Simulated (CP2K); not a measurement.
**C2H7BOSe (SMILES BC([SeH])OC): PM6**

Aim: the vertical electron affinity of C2H7BOSe at PM6, from 2 runs. 

The calculation is run with CP2K 2026.2.

3 further runs of the same task are left out: 3 set aside as unsound or not needed.

### 1 The molecule

C2H7BOSe: 12 atoms, total charge 0, spin state singlet. SMILES: `BC([SeH])OC`. The shape comes from a force field and isn't a relaxed structure. This is one conformer, not always the lowest.

Bond lengths: B1–C2 1.556 Å, C2–Se3 1.937 Å, C2–O4 1.475 Å, O4–C5 1.446 Å, B1–H6 1.171 Å, B1–H7 1.228 Å, C2–H8 1.077 Å, Se3–H9 1.531 Å, C5–H10 1.085 Å, C5–H11 1.122 Å, C5–H12 1.084 Å. Some angles: B1–C2–Se3 107.9°, B1–C2–O4 106.5°, Se3–C2–O4 109.6°, C2–O4–C5 106.1°, B1–C2–H8 108.8°, Se3–C2–H8 110.1°, O4–C2–H8 113.8°, C2–B1–H6 125.8°, C2–B1–H7 119.1°, C2–Se3–H9 93.4°.

### 2 The energy at PM6

qs.inp reads:

```
&GLOBAL
  PROJECT qs
  RUN_TYPE ENERGY
  PRINT_LEVEL MEDIUM
&END

&FORCE_EVAL
  METHOD QS
  &DFT
    CHARGE 0
    MULTIPLICITY 1
    &QS
      METHOD PM6
      EPS_DEFAULT 1.0E-10
      &SE
        &COULOMB
          CUTOFF [angstrom] 50
          RC_RANGE [angstrom] 0
        &END
        &EXCHANGE
          CUTOFF [angstrom] 50
          RC_RANGE [angstrom] 0
        &END
      &END
    &END
    &POISSON
      PERIODIC NONE
      POISSON_SOLVER ANALYTIC
    &END
    &SCF
      SCF_GUESS ATOMIC
      EPS_SCF 1.0E-07
      MAX_SCF 80
      &DIAGONALIZATION
        ALGORITHM STANDARD
      &END
      &MIXING
        METHOD DIRECT_P_MIXING
        ALPHA 0.4
      &END
    &END
    &PRINT
      &MOMENTS
        PERIODIC F
        REFERENCE COM
        MAX_MOMENT 1
      &END
      &MO ON
        ENERGIES T
        OCCUPATION_NUMBERS T
        NDIGITS 6
        &EACH
          QS_SCF 0
        &END
        ADD_LAST NUMERIC
      &END
      &HIRSHFELD OFF
      &END
    &END
  &END
  &SUBSYS
    &CELL
      ABC [angstrom] 14.8 16.3 16.6
      PERIODIC NONE
    &END
    &COORD
      B     -0.239400     1.507900     1.065000
      C     -0.197300     0.129800     0.344000
      Se     0.125100    -1.233200     1.681700
      O      0.940700     0.182700    -0.592700
      C      0.642100    -0.768900    -1.639800
      H     -0.142300     1.679600     2.219600
      H     -0.484900     2.517700     0.410200
      H     -1.146500    -0.040500    -0.135400
      H     -1.225000    -1.009000     2.367300
      H      1.530800    -0.775600    -2.262700
      H      0.490800    -1.790200    -1.201200
      H     -0.217100    -0.455400    -2.222000
    &END
    &TOPOLOGY
      &CENTER_COORDINATES
      &END
    &END
  &END
&END
```

On the command line:

```bash
$ OMP_NUM_THREADS=1 cp2k.psmp -i qs.inp -o qs.out
```

The program printed:

```text
CP2K| version string:                                       CP2K version 2026.2
[...]
 GLOBAL| Method name                                                        CP2K
[...]
 GLOBAL| Run type                                                         ENERGY
[...]
                             - Atoms:                                         12
[...]
                             - Spherical basis functions:                     27
[...]
 Number of electrons:                                                         30
[...]
     1 P_Mix/Diag. 0.40E+00    0.0     0.87886458       -23.4491854570 -2.34E+01
[...]
    22 DIIS/Diag.  0.52E-07    0.0     0.00000010       -30.3939324826  3.55E-14
  *** SCF run converged in    22 steps ***
  Core-core repulsion energy [eV]:                           2093.04138977736602
  Core Hamiltonian energy [eV]:                             -1294.19799148129300
  Two-electron integral energy [eV]:                        -3251.80872397930125
  Electronic energy [eV]:                                   -2920.10235347094340
  Total energy [eV]:                                         -827.06096369357761
  Atomic reference energy [eV]:                               826.52851316564545
  Heat of formation [kcal/mol]:                               -12.27860184032890
[...]
 SE_DIPOLE| Moment [Debye]          2.50004203       0.40429927       0.72379163
 SE_DIPOLE| Derivative [a.u.]       0.00000000       0.00000000       0.00000000
 ENERGY| Total FORCE_EVAL ( QS ) energy [hartree]            -30.393932482574051
[...]
```

Wall time 0.28 s (1 thread of Arm Neoverse V1, shared host).

### 3 The doublet anion, same level

Changes to qs.inp since step 2:

```diff
@@ -4,9 +4,11 @@
   PRINT_LEVEL MEDIUM
-&END
+&END GLOBAL
 
 &FORCE_EVAL
-  METHOD QS
+  METHOD QUICKSTEP
   &DFT
-    CHARGE 0
-    MULTIPLICITY 1
+    CHARGE -1
+    MULTIPLICITY 2
+    UNRESTRICTED_KOHN_SHAM T
+    # Quickstep
     &QS
@@ -18,3 +20,3 @@
           RC_RANGE [angstrom] 0
-        &END
+        &END COULOMB
         &EXCHANGE
@@ -22,5 +24,6 @@
           RC_RANGE [angstrom] 0
-        &END
-      &END
-    &END
+        &END EXCHANGE
+      &END SE
+    &END QS
+    # no periodic images
     &POISSON
@@ -28,3 +31,4 @@
       POISSON_SOLVER ANALYTIC
-    &END
+    &END POISSON
+    # SCF settings
     &SCF
@@ -32,6 +36,7 @@
       EPS_SCF 1.0E-07
-      MAX_SCF 80
+      MAX_SCF 100
+      ADDED_MOS 4
       &DIAGONALIZATION
         ALGORITHM STANDARD
-      &END
+      &END DIAGONALIZATION
       &MIXING
@@ -39,4 +44,5 @@
         ALPHA 0.4
-      &END
-    &END
+      &END MIXING
+    &END SCF
+    # extra output
     &PRINT
@@ -46,3 +52,3 @@
         MAX_MOMENT 1
-      &END
+      &END MOMENTS
       &MO ON
@@ -53,9 +59,10 @@
           QS_SCF 0
-        &END
+        &END EACH
         ADD_LAST NUMERIC
-      &END
+      &END MO
       &HIRSHFELD OFF
-      &END
-    &END
-  &END
+      &END HIRSHFELD
+    &END PRINT
+  &END DFT
+  # structure
   &SUBSYS
@@ -64,3 +71,3 @@
       PERIODIC NONE
-    &END
+    &END CELL
     &COORD
@@ -78,8 +85,8 @@
       H     -0.217100    -0.455400    -2.222000
-    &END
+    &END COORD
     &TOPOLOGY
       &CENTER_COORDINATES
-      &END
-    &END
-  &END
-&END
+      &END CENTER_COORDINATES
+    &END TOPOLOGY
+  &END SUBSYS
+&END FORCE_EVAL
```

On the command line:

```bash
$ OMP_NUM_THREADS=1 cp2k.psmp qs.inp > qs.out
```

The program printed:

```text
CP2K| version string:                                       CP2K version 2026.2
[...]
 GLOBAL| Method name                                                        CP2K
[...]
 GLOBAL| Run type                                                         ENERGY
[...]
                             - Atoms:                                         12
[...]
                             - Spherical basis functions:                     27
[...]
 Number of electrons:                                                         16
[...]
     1 P_Mix/Diag. 0.40E+00    0.0     0.43915864       -23.6339837663 -2.36E+01
[...]
    30 DIIS/Diag.  0.54E-07    0.0     0.00000009       -30.4359368164 -2.06E-13
  *** SCF run converged in    30 steps ***
  Core-core repulsion energy [eV]:                           2093.04138977736602
  Core Hamiltonian energy [eV]:                             -1311.12240011400513
  Two-electron integral energy [eV]:                        -3220.24589881516840
  Electronic energy [eV]:                                   -2921.24534952158956
  Total energy [eV]:                                         -828.20395974422343
  Atomic reference energy [eV]:                               826.52851316564545
  Heat of formation [kcal/mol]:                               -38.63671902626712
[...]
 SE_DIPOLE| Moment [Debye]          1.16556976       8.14671649       1.42131115
 SE_DIPOLE| Derivative [a.u.]       0.00000000       0.00000000       0.00000000
 ENERGY| Total FORCE_EVAL ( QS ) energy [hartree]            -30.435936816373136
[...]
```

Run time: 0.34 s. Hardware: 1 thread of Arm Neoverse V1, shared host.

### 4 Results

Level: PM6.

| quantity | value |
| --- | --- |
| singlet C2H7BOSe: total energy | -30.39393 Eh |
| singlet C2H7BOSe: dipole moment | 2.63 D |
| singlet C2H7BOSe: HOMO energy | -8.43 eV |
| singlet C2H7BOSe: heat of formation | -12.3 kcal/mol |
| doublet anion: total energy | -30.43594 Eh |
| doublet anion: HOMO energy (highest over α and β) | -1.69 eV |
| doublet anion: LUMO energy (lowest over α and β) | 5.04 eV |
| doublet anion: heat of formation | -38.6 kcal/mol |
| vertical electron affinity (to the doublet anion) | 1.143 eV |

**Reading.** At fixed nuclei the extra electron is bound by 1.14 eV (110 kJ/mol). A minimal valence basis can't be trusted even for the sign of an electron affinity.
